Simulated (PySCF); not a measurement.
**One shape, several levels: doublet KOH+**

We compute a comparison of 6 runs (U-r2SCAN/STO-3G, UB3LYP/STO-3G, UM06-2X/STO-3G, UPBE/STO-3G, NEVPT2(15,9)/STO-3G, UCCSD(T)/STO-3G) of doublet KOH+. The job is set up through a Python script.

The calculation is run with PySCF 2.14.0.

12 further runs of the same task are left out: 5 that didn't finish, 7 set aside as unsound or not needed.

### 1 Starting point

KOH+: 3 atoms, total charge +1, spin state doublet. SMILES of the parent species: `[OH][K]`. The coordinates come from a PBE0-D4/def2-TZVP relaxation. That shape belongs to the parent species and isn't relaxed for this state.

Bond lengths: O1–K2 2.210 Å, O1–H3 0.955 Å. Angles: K2–O1–H3 180.0°.

### 2 A single-point energy at U-r2SCAN/STO-3G (run 1)

Input file job.py:

```python
from pyscf import gto, dft

mol = gto.M(
    atom='''
O   -0.368800   0.046800  -0.196900
K    1.559600  -0.315600   0.819400
H   -1.201800   0.204000  -0.635700
''',
    max_memory=1860,
    charge=1,
    basis='sto-3g',
    verbose=3,
    spin=1,
)

calc0 = dft.UKS(mol)
calc0.xc = 'r2scan'
calc0.conv_tol = 1e-10
calc0.grids.level = 5
calc0.kernel()
if not calc0.converged:
    calc0 = calc0.newton().run(calc0.mo_coeff, calc0.mo_occ)

e_tot = calc0.e_tot
print('E = %.10f Eh' % e_tot)
```

Launch:

```bash
$ OMP_NUM_THREADS=1 python job.py
```

Standard output:

```text
WARN: HOMO -0.398901451221536 >= LUMO -0.398901451221535

converged SCF energy = -668.315239234566  <S^2> = 0.75195969  2S+1 = 2.0019587
E = -668.3152392346 Eh
```

Run time: 4.8 s. Hardware: 1 thread of Arm Neoverse V1, shared host; peak memory 0.2 GiB.

### 3 A single-point energy at UB3LYP/STO-3G (run 2)

Input file input.xyz:

```xyz
3

O     -0.368800     0.046800    -0.196900
K      1.559600    -0.315600     0.819400
H     -1.201800     0.204000    -0.635700
```

Input file input.py:

```python
from pyscf import gto, dft

mol = gto.Mole()
mol.atom = 'input.xyz'
mol.max_memory = 1860
mol.charge = 1
mol.basis = 'sto-3g'
mol.spin = 1
mol.verbose = 4
mol.build()

ks = dft.UKS(mol)
ks.xc = 'b3lyp'
ks.grids.level = 5
ks.conv_tol = 1e-10
ks.kernel()
if not ks.converged:
    ks = ks.newton().run(ks.mo_coeff, ks.mo_occ)

etot = ks.e_tot
print('E = %.10f Eh' % etot)
```

Launch:

```bash
$ OMP_NUM_THREADS=1 python input.py
```

Standard output:

```text
PySCF version 2.14.0

[... 51 lines left out ...]
WARN: beta  nocc = 13  HOMO -0.408506583746416 >= LUMO -0.408506018435497
[... 1 line left out ...]
WARN: HOMO -0.408506018435496 >= LUMO -0.408506018435497
[... 34 lines left out ...]
converged SCF energy = -668.352452314059  <S^2> = 0.75149003  2S+1 = 2.0014895
E = -668.3524523141 Eh
```

Wall time 3 s (1 thread of Arm Neoverse V1, shared host); peak memory 0.19 GiB.

Runs 3 to 5 aren't shown in full; the table further down has their settings and results.

### 4 A single-point energy at UCCSD(T)/STO-3G (run 6)

Input file calc.py:

```python
from pyscf import gto, scf, cc

system = gto.M(
    atom='''
O     -0.696931     0.088439    -0.372087
K      2.947217    -0.596398     1.548442
H     -2.271073     0.385504    -1.201299
''',
    basis='sto-3g',
    spin=1,
    unit='bohr',
    verbose=3,
    max_memory=1860,
    charge=1,
)

mf = scf.UHF(system)
mf.conv_tol = 1e-10
mf.kernel()
if not mf.converged:
    mf = mf.newton().run(mf.mo_coeff, mf.mo_occ)

mycc = cc.CCSD(mf, frozen=6)
mycc.kernel()
e_t = mycc.ccsd_t()
etot = mycc.e_tot + e_t
print('Final energy', etot)
```

Launch:

```bash
$ OMP_NUM_THREADS=1 python calc.py
```

Standard output:

```text
converged SCF energy = -667.397399863525  <S^2> = 0.75373418  2S+1 = 2.0037307
E(UCCSD) = -667.4357361914233  E_corr = -0.03833632789873755
UCCSD(T) correction = -0.000521734475516329
Final energy -667.4362579258989
```

It took 0.81 s on 1 thread of Arm Neoverse V1, shared host; peak memory 0.1 GiB.

### 5 The series

```
run                level  integration grid      active selection  energy (Eh)  HOMO energy (eV)  LUMO energy (eV)   ⟨S²⟩  wall time
  1      U-r2SCAN/STO-3G                 5                     –  -668.315239             -9.72             -7.39  0.752      4.8 s
  2        UB3LYP/STO-3G                 5                     –  -668.352452            -11.24             -6.87  0.751        3 s
  3       UM06-2X/STO-3G                 5                     –  -668.374312            -13.43             -4.23  0.752      6.3 s
  4          UPBE/STO-3G                 5                     –  -668.036571             -9.35             -8.60  0.751      3.3 s
  5  NEVPT2(15,9)/STO-3G                 –  mp2 natural orbitals  -667.431222                 –                 –      –      4.5 s
  6      UCCSD(T)/STO-3G                 –                     –  -667.436258            -17.11             -0.49  0.754     0.81 s
```

### 6 What came out

```
                                                         quantity          value
                                              run 6: total energy  -667.43626 Eh
run 6: HOMO energy (Hartree–Fock orbitals) (highest over α and β)      -17.11 eV
 run 6: LUMO energy (Hartree–Fock orbitals) (lowest over α and β)       -0.49 eV
               run 6: correlation energy (6 core orbitals frozen)      -38.9 mEh
                                            run 6: (T) correction      -0.52 mEh
                         run 6: ⟨S²⟩ of the reference determinant          0.754
                                             run 6: T1 diagnostic          0.005
```

Totals of different functionals can't be ranked against each other. In runs 1, 2, 3, 4, 5, 6 the basis is minimal, so the values are rough. All runs together took 23 s, the longest 6.3 s.
